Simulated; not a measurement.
# RbZr2Ge4: a trial structure relaxed, part 3 of 4

Where does this trial cell of RbZr2Ge4 go when cell and atoms are let free?

DFT PBE+D3(BJ), scalar-relativistic, plane waves, PAW.

## (4) Spin check on a coarse mesh

Input file input.yaml:

```yaml
crystal:
  lattice:
    - [4.8425850145, 0.0, 0.0]
    - [0.0, 4.8425850145, 0.0]
    - [0.0, 0.0, 7.8497020972]
  atoms:
    - { symbol: Rb, position: [0.0, 0.0, 0.5] }
    - { symbol: Zr, position: [0.0, 0.0, 0.0], spin: 1.0 }
    - { symbol: Zr, position: [0.5, 0.5, 0.0], spin: 1.0 }
    - { symbol: Ge, position: [0.5, 0.0, 0.1643219617] }
    - { symbol: Ge, position: [0.0, 0.5, 0.8356780383] }
    - { symbol: Ge, position: [0.5, 0.5, 0.3424221104] }
    - { symbol: Ge, position: [0.5, 0.5, 0.6575778896] }
basis:
  ecutwfc: 420
kpoints:
  mp_grid: { grid: [4, 4, 2] }
hamiltonian:
  xc: pbe
  dispersion: d3bj
scf:
  occupations: { method: gaussian, width: 0.1 }
  lower_state_search: "off"
output:
  forces: true
  stress: true
  eigenvalues: true
  populations: true
magnetization:
  spin_polarized: true
```

On the command line:

```
$ dft run input.yaml --threads 1 --pin off --max-ram 2560MiB --backend cpu --events-out ev --progress --plain --runs-dir out
```

Output, cut to the lines that bear on the results:

```text
[...]
SCF converged after 16 iterations
Magnetization: -0.0000 μB (44.5000 up, 44.5000 down)
Absolute magnetization: 0.0001 μB (∫|ρ↑−ρ↓|, with the PAW one-centre terms)
Spin contamination: 0.0000 ħ² per cell (⟨S²⟩ above its minimum at these occupations)
[...]
Free energy (F): -28816.867066 eV
[...]
E sigma→0 (E₀):  -28816.856935 eV
Entropy (-TS):   -0.020263 eV (-2.895 meV/atom)
Fermi energy:    8.675835 eV
[...]
       -0.000000       0.000000       0.098073
  P = ⅓ Tr σ = 0.0122 GPa (0.122 kbar)
--- Band table (eV; the first three rows and the last of 24) ---
[...]
--- Löwdin populations: 7 sites ---
  site symbol       q [e]    m [muB]
     0     Rb      8.2328    -0.0000
     1     Zr     11.4050    -0.0000
     2     Zr     11.5932    -0.0000
     3     Ge     14.5140     0.0000
     4     Ge     14.5140     0.0000
     5     Ge     14.2488     0.0000
     6     Ge     14.2488     0.0000
  spilling = 0.002736 (of n_electrons = 89.000000)
```

It took 57 s on 1 thread of Intel Xeon at 2.50GHz (Skylake/Cascade Lake), shared host; peak memory 0.54 GiB.

Per atom:

| atom | Löwdin electrons |
| --- | --- |
| Rb1 | 8.23 |
| Zr2 | 11.41 |
| Zr3 | 11.59 |
| Ge4 | 14.51 |
| Ge5 | 14.51 |
| Ge6 | 14.25 |
| Ge7 | 14.25 |

The Löwdin counts miss 0.24 of the 89 electrons, which the atomic orbitals do not span, so they are no charges.

The same cell is solved with trial moments on Zr. The largest site moment that stays is 0.00 μB and the cell's total 0.00 μB. The workflow keeps spin only above 0.25 μB on a site, so the next run goes without spin.

## (5) Relaxation on the finer mesh

The end of the coarse run is made exact in the group found at a tolerance of 0.06 Å and reduced to its primitive cell.

Input file input.yaml:

```yaml
crystal:
  lattice:
    - [4.8425850145, 0.0, 0.0]
    - [0.0, 4.8425850145, 0.0]
    - [0.0, 0.0, 7.8497020972]
  atoms:
    - { symbol: Rb, position: [0.0, 0.0, 0.5] }
    - { symbol: Zr, position: [0.0, 0.0, 0.0] }
    - { symbol: Zr, position: [0.5, 0.5, 0.0] }
    - { symbol: Ge, position: [0.5, 0.0, 0.1643219617] }
    - { symbol: Ge, position: [0.0, 0.5, 0.8356780383] }
    - { symbol: Ge, position: [0.5, 0.5, 0.3424221104] }
    - { symbol: Ge, position: [0.5, 0.5, 0.6575778896] }
basis:
  ecutwfc: 420
kpoints:
  mp_grid: { grid: [8, 8, 6] }
hamiltonian:
  xc: pbe
  dispersion: d3bj
scf:
  occupations: { method: gaussian, width: 0.1 }
output:
  forces: true
  stress: true
  eigenvalues: true
relax:
  adjacent_minimum: "off"
  f_tol: 0.01
  max_steps: 80
  cell: { stress_tol: 0.05 }
```

On the command line:

```
$ dft run input.yaml --threads 1 --pin off --max-ram 2560MiB --backend cpu --events-out ev --progress --plain --runs-dir out
```

Output:

```text
Warning: RAYON_NUM_THREADS=1 ignored (pool sized by the plan → 1); use --threads N
[... 10 set-up lines as earlier in the session ...]
Crystal: 7 atoms, lattice volume = 184.080 Å³
Basis set: ecut = 420 eV, 3623 PW (Γ), exchange–correlation on 72×72×108 points (8 copies of the dense FFT grid, shifted against one another)
Bands: 54, of which v1, the nominal top of the filled ones, is band 45 counted from 1 (44 counted from 0)
[... 1 set-up line as earlier in the session ...]
Space group: P-4m2 (ITA 115), of the structure as read, at distance tolerance 5.7e-5 Å
k-points: 60 of 384 (time reversal used)
[... 10 set-up lines as earlier in the session ...]
SCF iter   1: F=—  HF=-28816.970268 eV  |F-HF|=—  |Δ(HF+E_count)|=         —  Δρ=4.52e-3  dr2=1.20e-1  ethr=1.77e-3  ⟨swp⟩=6.3  Hψ=13554  notcnv=0
preconditioner: auto → LDOS  [metal: Δε(μ)=0.043 eV  Ē_g=7.134 eV  σ=0.100 eV  W_gap=0.23  n_scr=38 (ndim 8)  ℏωp=15.2 eV  f_vac=0.028  D(μ)=4.48/eV (n_scr^D=36)  β→1.0]
SCF iter   2: F=—  HF=-28816.954354 eV  |F-HF|=—  |Δ(HF+E_count)|=   1.59e-2  Δρ=2.19e-3  dr2=1.97e-2  ethr=1.35e-4  ⟨swp⟩=2.0  Hψ=4751  notcnv=0  defer=108
SCF iter   3: F=—  HF=-28816.952329 eV  |F-HF|=—  |Δ(HF+E_count)|=   2.03e-3  Δρ=9.20e-4  dr2=3.69e-3  ethr=2.21e-5  ⟨swp⟩=2.0  Hψ=5275  notcnv=0  defer=108
SCF iter   4: F=—  HF=-28816.951640 eV  |F-HF|=—  |Δ(HF+E_count)|=   6.89e-4  Δρ=2.85e-4  dr2=2.91e-4  ethr=4.14e-6  ⟨swp⟩=2.0  Hψ=5245  notcnv=0  defer=108
SCF iter   5: F=—  HF=-28816.951605 eV  |F-HF|=—  |Δ(HF+E_count)|=   3.49e-5  Δρ=8.29e-5  dr2=1.92e-5  ethr=3.27e-7  ⟨swp⟩=2.0  Hψ=5782  notcnv=0  defer=108
SCF iter   6: F=—  HF=-28816.951695 eV  |F-HF|=—  |Δ(HF+E_count)|=   8.99e-5  Δρ=2.53e-5  dr2=9.00e-7  ethr=2.16e-8  ⟨swp⟩=2.0  Hψ=5253  notcnv=0  defer=108
SCF iter   7: F=—  HF=-28816.951695 eV  |F-HF|=—  |Δ(HF+E_count)|=   5.63e-8  Δρ=6.97e-6  dr2=1.22e-7  ethr=1.12e-10  ⟨swp⟩=10.1  Hψ=14553  notcnv=0
SCF iter   8: F=-28816.951695 eV  HF=-28816.951695 eV  |F-HF|=4.33e-10  |Δ(HF+E_count)|=   2.38e-8  Δρ=2.00e-6  dr2=8.57e-9  ethr=1.12e-10  ⟨swp⟩=4.0  Hψ=9539  notcnv=0
SCF 1 converged in 8 iterations: F = -28816.951695 eV  dr2 = 8.57e-9
relax step   1: F+E_penalty+E_count = -28816.95169500 eV  Δ(F+E_penalty+E_count) = +0.000e0 eV  max|allowed force component| = 1.861e-1 eV/Å  Δτ_max = 0.0000 Å  P = +0.073 GPa  Ω = 184.080 Å³  (8 SCF iters, dr2 threshold 1.00e-7 eV, accepted)
Crystal: 7 atoms, lattice volume = 184.301 Å³
[... 2 set-up lines as earlier in the session ...]
iter 1 solved again at ethr=2.83e-6 eV; its pass at ethr=3.10e-3 eV (dr2=2.52e-3 eV) is discarded
SCF iter   1: F=—  HF=-28816.954562 eV  |F-HF|=—  |Δ(HF+E_count)|=         —  Δρ=8.35e-4  dr2=2.73e-3  ethr=2.83e-6  ⟨swp⟩=2.0  Hψ=13987  notcnv=0
preconditioner: auto → LDOS  [metal: Δε(μ)=0.005 eV  Ē_g=7.124 eV  σ=0.100 eV  W_gap=0.03  n_scr=38 (ndim 8)  ℏωp=15.2 eV  f_vac=0.025  D(μ)=4.95/eV (n_scr^D=36)  β→1.0]
SCF iter   2: F=—  HF=-28816.954179 eV  |F-HF|=—  |Δ(HF+E_count)|=   3.84e-4  Δρ=4.25e-4  dr2=5.63e-4  ethr=2.83e-6  ⟨swp⟩=2.0  Hψ=5859  notcnv=0
SCF iter   3: F=—  HF=-28816.954170 eV  |F-HF|=—  |Δ(HF+E_count)|=   8.57e-6  Δρ=9.68e-5  dr2=4.20e-5  ethr=6.32e-7  ⟨swp⟩=2.0  Hψ=5849  notcnv=0
SCF iter   4: F=—  HF=-28816.954161 eV  |F-HF|=—  |Δ(HF+E_count)|=   8.85e-6  Δρ=2.54e-5  dr2=1.98e-6  ethr=4.72e-8  ⟨swp⟩=2.0  Hψ=3987  notcnv=0
SCF iter   5: F=-28816.954161 eV  HF=-28816.954161 eV  |F-HF|=7.19e-8  |Δ(HF+E_count)|=   3.21e-7  Δρ=7.64e-6  dr2=1.54e-7  ethr=7.87e-10  ⟨swp⟩=5.7  Hψ=11960  notcnv=0
SCF 2 converged in 5 iterations: F = -28816.954161 eV  dr2 = 1.54e-7
relax step   2: F+E_penalty+E_count = -28816.95416136 eV  Δ(F+E_penalty+E_count) = -2.466e-3 eV  max|allowed force component| = 1.224e-2 eV/Å  Δτ_max = 0.0123 Å  P = +0.016 GPa  Ω = 184.301 Å³  energy of the carried Pulay correction = -2.621e-5 eV  (5 SCF iters, dr2 threshold 7.00e-7 eV, accepted)
Crystal: 7 atoms, lattice volume = 184.239 Å³
Basis set: ecut = 420 eV, 3631 PW (Γ), exchange–correlation on 72×72×108 points (8 copies of the dense FFT grid, shifted against one another)
iter 1 solved again at ethr=1.38e-7 eV; its pass at ethr=3.10e-3 eV (dr2=1.23e-4 eV) is discarded
SCF iter   1: F=—  HF=-28816.954520 eV  |F-HF|=—  |Δ(HF+E_count)|=         —  Δρ=2.22e-4  dr2=1.37e-4  ethr=1.38e-7  ⟨swp⟩=3.0  Hψ=15224  notcnv=0
preconditioner: auto → LDOS  [metal: Δε(μ)=0.015 eV  Ē_g=7.123 eV  σ=0.100 eV  W_gap=0.08  n_scr=38 (ndim 8)  ℏωp=15.2 eV  f_vac=0.025  D(μ)=5.02/eV (n_scr^D=36)  β→1.0]
SCF iter   2: F=—  HF=-28816.954507 eV  |F-HF|=—  |Δ(HF+E_count)|=   1.34e-5  Δρ=1.39e-4  dr2=7.69e-5  ethr=1.38e-7  ⟨swp⟩=2.0  Hψ=5739  notcnv=0
SCF iter   3: F=—  HF=-28816.954588 eV  |F-HF|=—  |Δ(HF+E_count)|=   8.08e-5  Δρ=2.83e-5  dr2=2.94e-6  ethr=8.64e-8  ⟨swp⟩=2.0  Hψ=5377  notcnv=0
SCF iter   4: F=—  HF=-28816.954587 eV  |F-HF|=—  |Δ(HF+E_count)|=   4.76e-7  Δρ=6.89e-6  dr2=1.69e-7  ethr=3.30e-9  ⟨swp⟩=2.0  Hψ=3986  notcnv=0
SCF iter   5: F=-28816.954587 eV  HF=-28816.954587 eV  |F-HF|=1.05e-8  |Δ(HF+E_count)|=   1.19e-8  Δρ=1.89e-6  dr2=1.11e-8  ethr=1.18e-10  ⟨swp⟩=4.8  Hψ=10518  notcnv=0
SCF 3 converged in 5 iterations: F = -28816.954587 eV  dr2 = 1.11e-8
relax step   3: F+E_penalty+E_count = -28816.95458722 eV  Δ(F+E_penalty+E_count) = -4.259e-4 eV  max|allowed force component| = 1.093e-2 eV/Å  Δτ_max = 0.0013 Å  P = +0.023 GPa  Ω = 184.239 Å³  energy of the carried Pulay correction = -1.886e-5 eV  (5 SCF iters, dr2 threshold 1.05e-7 eV, accepted)
Crystal: 7 atoms, lattice volume = 184.258 Å³
iter 1 solved again at ethr=1.48e-7 eV; its pass at ethr=3.10e-3 eV (dr2=1.31e-4 eV) is discarded
SCF iter   1: F=—  HF=-28816.954611 eV  |F-HF|=—  |Δ(HF+E_count)|=         —  Δρ=2.08e-4  dr2=1.31e-4  ethr=1.48e-7  ⟨swp⟩=2.0  Hψ=13724  notcnv=0
preconditioner: auto → LDOS  [metal: Δε(μ)=0.016 eV  Ē_g=7.121 eV  σ=0.100 eV  W_gap=0.09  n_scr=38 (ndim 8)  ℏωp=15.2 eV  f_vac=0.025  D(μ)=5.03/eV (n_scr^D=36)  β→1.0]
SCF iter   2: F=—  HF=-28816.954598 eV  |F-HF|=—  |Δ(HF+E_count)|=   1.21e-5  Δρ=8.44e-5  dr2=3.31e-5  ethr=1.47e-7  ⟨swp⟩=2.0  Hψ=5382  notcnv=0
SCF iter   3: F=—  HF=-28816.954585 eV  |F-HF|=—  |Δ(HF+E_count)|=   1.39e-5  Δρ=2.91e-5  dr2=3.58e-6  ethr=3.72e-8  ⟨swp⟩=2.0  Hψ=5378  notcnv=0
SCF iter   4: F=—  HF=-28816.954693 eV  |F-HF|=—  |Δ(HF+E_count)|=   1.09e-4  Δρ=7.30e-6  dr2=1.95e-7  ethr=4.02e-9  ⟨swp⟩=2.1  Hψ=5213  notcnv=0
SCF iter   5: F=—  HF=-28816.954693 eV  |F-HF|=—  |Δ(HF+E_count)|=   6.79e-9  Δρ=2.77e-6  dr2=1.83e-8  ethr=2.20e-10  ⟨swp⟩=2.0  Hψ=4778  notcnv=0
SCF iter   6: F=-28816.954693 eV  HF=-28816.954693 eV  |F-HF|=2.98e-10  |Δ(HF+E_count)|=   6.97e-9  Δρ=8.17e-7  dr2=1.01e-9  ethr=1.90e-11  ⟨swp⟩=4.0  Hψ=9632  notcnv=0
SCF 4 converged in 6 iterations: F = -28816.954693 eV  dr2 = 1.01e-9
relax step   4: F+E_penalty+E_count = -28816.95469319 eV  Δ(F+E_penalty+E_count) = -1.060e-4 eV  max|allowed force component| = 2.859e-3 eV/Å  Δτ_max = 0.0035 Å  P = -0.017 GPa  Ω = 184.258 Å³  energy of the carried Pulay correction = -2.109e-5 eV  (6 SCF iters, dr2 threshold 1.69e-8 eV, accepted)
[... 1 set-up line as earlier in the session ...]
iter 1 solved again at ethr=9.61e-8 eV; its pass at ethr=3.10e-3 eV (dr2=8.56e-5 eV) is discarded
SCF iter   1: F=—  HF=-28816.954401 eV  |F-HF|=—  |Δ(HF+E_count)|=         —  Δρ=7.83e-5  dr2=2.37e-7  ethr=9.61e-8  ⟨swp⟩=3.0  Hψ=23145  notcnv=0
preconditioner: auto → LDOS  [metal: Δε(μ)=0.016 eV  Ē_g=7.120 eV  σ=0.100 eV  W_gap=0.09  n_scr=38 (ndim 8)  ℏωp=15.2 eV  f_vac=0.025  D(μ)=5.03/eV (n_scr^D=36)  β→1.0]
SCF iter   2: F=—  HF=-28816.954711 eV  |F-HF|=—  |Δ(HF+E_count)|=   3.11e-4  Δρ=1.24e-6  dr2=6.59e-9  ethr=2.66e-10  ⟨swp⟩=2.2  Hψ=4844  notcnv=0
SCF iter   3: F=—  HF=-28816.954711 eV  |F-HF|=—  |Δ(HF+E_count)|=  6.44e-10  Δρ=9.01e-7  dr2=1.38e-9  ethr=7.40e-12  ⟨swp⟩=2.0  Hψ=5734  notcnv=0
SCF iter   4: F=—  HF=-28816.954711 eV  |F-HF|=—  |Δ(HF+E_count)|=   1.09e-9  Δρ=1.61e-7  dr2=7.05e-11  ethr=1.55e-12  ⟨swp⟩=2.0  Hψ=4776  notcnv=0
SCF iter   5: F=-28816.954711 eV  HF=-28816.954711 eV  |F-HF|=3.64e-12  |Δ(HF+E_count)|=  1.46e-11  Δρ=5.37e-8  dr2=1.11e-11  ethr=1.00e-12  ⟨swp⟩=5.0  Hψ=10954  notcnv=0
SCF 5 converged in 5 iterations: F = -28816.954711 eV  dr2 = 1.11e-11
relax step   5: F+E_penalty+E_count = -28816.95471140 eV  Δ(F+E_penalty+E_count) = -1.821e-5 eV  max|allowed force component| = 2.858e-3 eV/Å  Δτ_max = 0.0000 Å  P = -0.017 GPa  Ω = 184.258 Å³  stress off target by 2.05e-2 GPa  SCF on the basis re-selected at this cell (its energy is not comparable with the rows above)  (5 SCF iters)
basis re-selected at this cell: Δ(F+E_penalty+E_count) = -1.821e-5 eV, ΔP = -0.000 GPa vs the last step (what re-selecting the basis moved, of the pressure what is left beyond the Pulay correction that the steps carried, after the strain that the cell walked since its last selection, with what the two solves' SCF thresholds leave and, on support functions, any second-order correction that the steps lacked; it is no measure of the basis error at this ecutwfc). This SCF's stress stands 2.05e-2 GPa from its target on what of the cell is left free (relax.cell.stress_tol is 5.00e-2 GPa) and its largest allowed force component is 2.86e-3 eV/Å (relax.f_tol is 1.00e-2 eV/Å): within both
SCF converged after 5 iterations
Free energy (F): -28816.954711 eV
Harris-Foulkes:  -28816.954711 eV  (|F-HF|=3.64e-12)
Internal energy: -28816.929567 eV  (E = F + TS)
E sigma→0 (E₀):  -28816.942139 eV
Entropy (-TS):   -0.025144 eV (-3.592 meV/atom)
Fermi energy:    8.699618 eV
--- Per-component energies (eV) ---
  E_band       = -936.726234
  E_kinetic    = 1303.798507
  E_local      = -12912.004437  (includes V_loc(G=0)·N_el)
  E_nonlocal   = 2001.658085
  E_hartree    = 5441.978200
  E_xc         = -756.353086
  E_vxc        = -777.170747  (∫ρ·V_xc dr)
  E_paw        = -16598.601535  (= ΣΔE_a)
  E_vpaw       = -1436.965621  (= ΣTr[D̂ρ^β])
  E_aug_tail   = 0.001352  (compensation charges beyond the density's cutoff)
  E_ewald      = -7295.179431
  E_disp       = -2.227222  (pairwise vdW)
  E_smearing   = -0.025144  (= −TS)
  E_closure    = -0.000000  (closes the sum)
  Σ components = -28816.954711   (vs F -28816.954711, Δ=0.00e0)
--- Forces (eV/Å), atoms counted from 1 ---
  atom   1  Rb     0.00000000    -0.00000000    -0.00000000
  atom   2  Zr     0.00000000     0.00000000     0.00000000
  atom   3  Zr    -0.00000000    -0.00000000     0.00000000
  atom   4  Ge     0.00000000     0.00000000     0.00200254
  atom   5  Ge     0.00000000     0.00000000    -0.00200254
  atom   6  Ge    -0.00000000    -0.00000000    -0.00285810
  atom   7  Ge    -0.00000000    -0.00000000     0.00285810
  max |Σ_I F_I| component: 1.78e-16 eV/Å
--- Stress (GPa, compression-positive) ---
       -0.015456       0.000000      -0.000000
        0.000000      -0.015456       0.000000
       -0.000000       0.000000      -0.020472
  P = ⅓ Tr σ = -0.0171 GPa (-0.171 kbar)
--- Band table (eV; the first three rows and the last of 60) ---
  k-point 0: bands = ["-40.5847", "-40.2215", "-18.8344", "-18.5832", "-18.5832", "-18.4753", "-18.3566", "-18.2204", "-18.2204", "-15.9981", "-15.9172", "-15.9172", "-15.9113", "-15.9051", "-15.8958", "-15.8953", "-15.8326", "-15.8326", "-15.7652", "-15.1815", "-15.1706", "-15.1692", "-15.1692", "-15.1258", "-15.1258", "-15.1233", "-15.1217", "-15.1217", "-15.1161", "-2.6760", "-2.5115", "-2.5115", "-1.7754", "-0.1632", "0.8326", "2.9398", "5.6649", "5.6649", "5.6786", "6.7005", "6.7005", "7.0590", "7.6805", "7.6832", "9.1887", "9.1887", "9.5403", "10.3316", "10.9185", "10.9185", "11.5128", "11.6433", "11.6433", "11.8170"]
  k-point 1: bands = ["-40.5847", "-40.2215", "-18.8347", "-18.5832", "-18.5832", "-18.4758", "-18.3563", "-18.2204", "-18.2204", "-15.9919", "-15.9176", "-15.9176", "-15.9114", "-15.9050", "-15.8958", "-15.8950", "-15.8323", "-15.8323", "-15.7712", "-15.1815", "-15.1706", "-15.1692", "-15.1692", "-15.1258", "-15.1257", "-15.1233", "-15.1217", "-15.1217", "-15.1161", "-2.6885", "-2.5116", "-2.5116", "-1.7054", "-0.3371", "0.9766", "2.8547", "5.6420", "5.6420", "5.7899", "6.7501", "6.7501", "7.0744", "7.6837", "7.7515", "9.1898", "9.1898", "9.5400", "10.4200", "10.7396", "10.7396", "11.4731", "11.8178", "11.8178", "11.9072"]
  k-point 2: bands = ["-40.5847", "-40.2215", "-18.8352", "-18.5832", "-18.5832", "-18.4767", "-18.3556", "-18.2204", "-18.2204", "-15.9786", "-15.9182", "-15.9182", "-15.9115", "-15.9050", "-15.8958", "-15.8940", "-15.8317", "-15.8317", "-15.7844", "-15.1815", "-15.1706", "-15.1691", "-15.1691", "-15.1258", "-15.1257", "-15.1233", "-15.1216", "-15.1216", "-15.1161", "-2.7114", "-2.5118", "-2.5118", "-1.5254", "-0.6654", "1.2167", "2.6822", "5.6005", "5.6005", "5.9827", "6.8479", "6.8479", "7.0712", "7.6846", "8.0895", "9.1851", "9.1851", "9.5497", "10.1215", "10.5043", "10.5043", "11.3845", "11.6953", "12.0308", "12.0308"]
  k-point 59: bands = ["-40.5832", "-40.2223", "-18.8259", "-18.6129", "-18.6129", "-18.4703", "-18.3494", "-18.2057", "-18.2057", "-15.9709", "-15.9200", "-15.9200", "-15.9122", "-15.9044", "-15.8957", "-15.8938", "-15.8315", "-15.8315", "-15.7913", "-15.1832", "-15.1808", "-15.1715", "-15.1715", "-15.1357", "-15.1324", "-15.1228", "-15.1228", "-15.1171", "-15.1171", "-2.6411", "-2.6411", "-2.5697", "-0.6550", "0.5614", "0.5614", "0.9497", "5.4524", "5.9747", "6.4723", "6.5087", "6.5087", "7.2280", "7.6640", "7.6640", "8.9660", "9.1518", "9.5066", "9.5066", "9.6802", "10.1053", "10.6830", "10.6830", "12.7005", "12.7698"]
--- Relaxed structure (4 steps of the walk, 4 accepted, 1 SCFs on fresh bases) ---
  F+E_penalty+E_count = -28816.95471140 eV   max|allowed force component| = 2.858e-3 eV/Å   (the final SCF, on the basis selected at the relaxed cell)
  cell:  # Å, volume = 184.2583 Å³
    - [4.844220366822935, 8.197570924329491e-35, -1.3116113478927186e-33]
    - [8.197570924329491e-35, 4.844220366822935, 0.0]
    - [-2.126087268976492e-33, 0.0, 7.851981131791016]
  atoms:
    - { symbol: Rb, position: [-5.503980763634631e-35, 0.0, 0.5000000000000001] }
    - { symbol: Zr, position: [-2.5886464365739674e-34, -2.930944135885379e-89, 3.94629051454155e-21] }
    - { symbol: Zr, position: [0.5, 0.5, 3.94629051454155e-21] }
    - { symbol: Ge, position: [0.5, -1.2284483709386828e-69, 0.16540111066889773] }
    - { symbol: Ge, position: [1.686703782404163e-34, 0.5, 0.8345988893311025] }
    - { symbol: Ge, position: [0.5, 0.5, 0.34058135016882535] }
    - { symbol: Ge, position: [0.5, 0.5, 0.6594186498311749] }
```

Wall time 7.8 min (1 thread of Intel Xeon at 2.50GHz (Skylake/Cascade Lake), shared host); peak memory 0.74 GiB.

Step by step:

```csv
step,E - E(step 1) (eV/cell),largest force component (eV/Å),pressure (GPa),volume (Å³)
1,0.0000,0.1861,0.07,184.08
2,-0.0025,0.0122,0.02,184.30
3,-0.0029,0.0109,0.02,184.24
4,-0.0030,0.0029,-0.02,184.26
5,-0.0030,0.0029,-0.02,184.26
```

Step 1 is the start. Step 5 repeats the geometry before it on a plane-wave basis chosen anew for that cell, so its energy need not be comparable with the rows above.

|  | before | after | change |
| --- | --- | --- | --- |
| a (Å) | 4.843 | 4.844 | 0.0 % |
| b (Å) | 4.843 | 4.844 | 0.0 % |
| c (Å) | 7.850 | 7.852 | 0.0 % |
| volume (Å³/atom) | 26.30 | 26.32 | +0.1 % |
| shortest distance (Å) | 2.474 | 2.504 | +1.2 % |
| space group (0.01 Å) | P-4m2 | P-4m2 | same |

Forces and stress were held to the start's 8 operations: a distortion of lower symmetry was not tested.

(Part 3 of 4 ends here.)
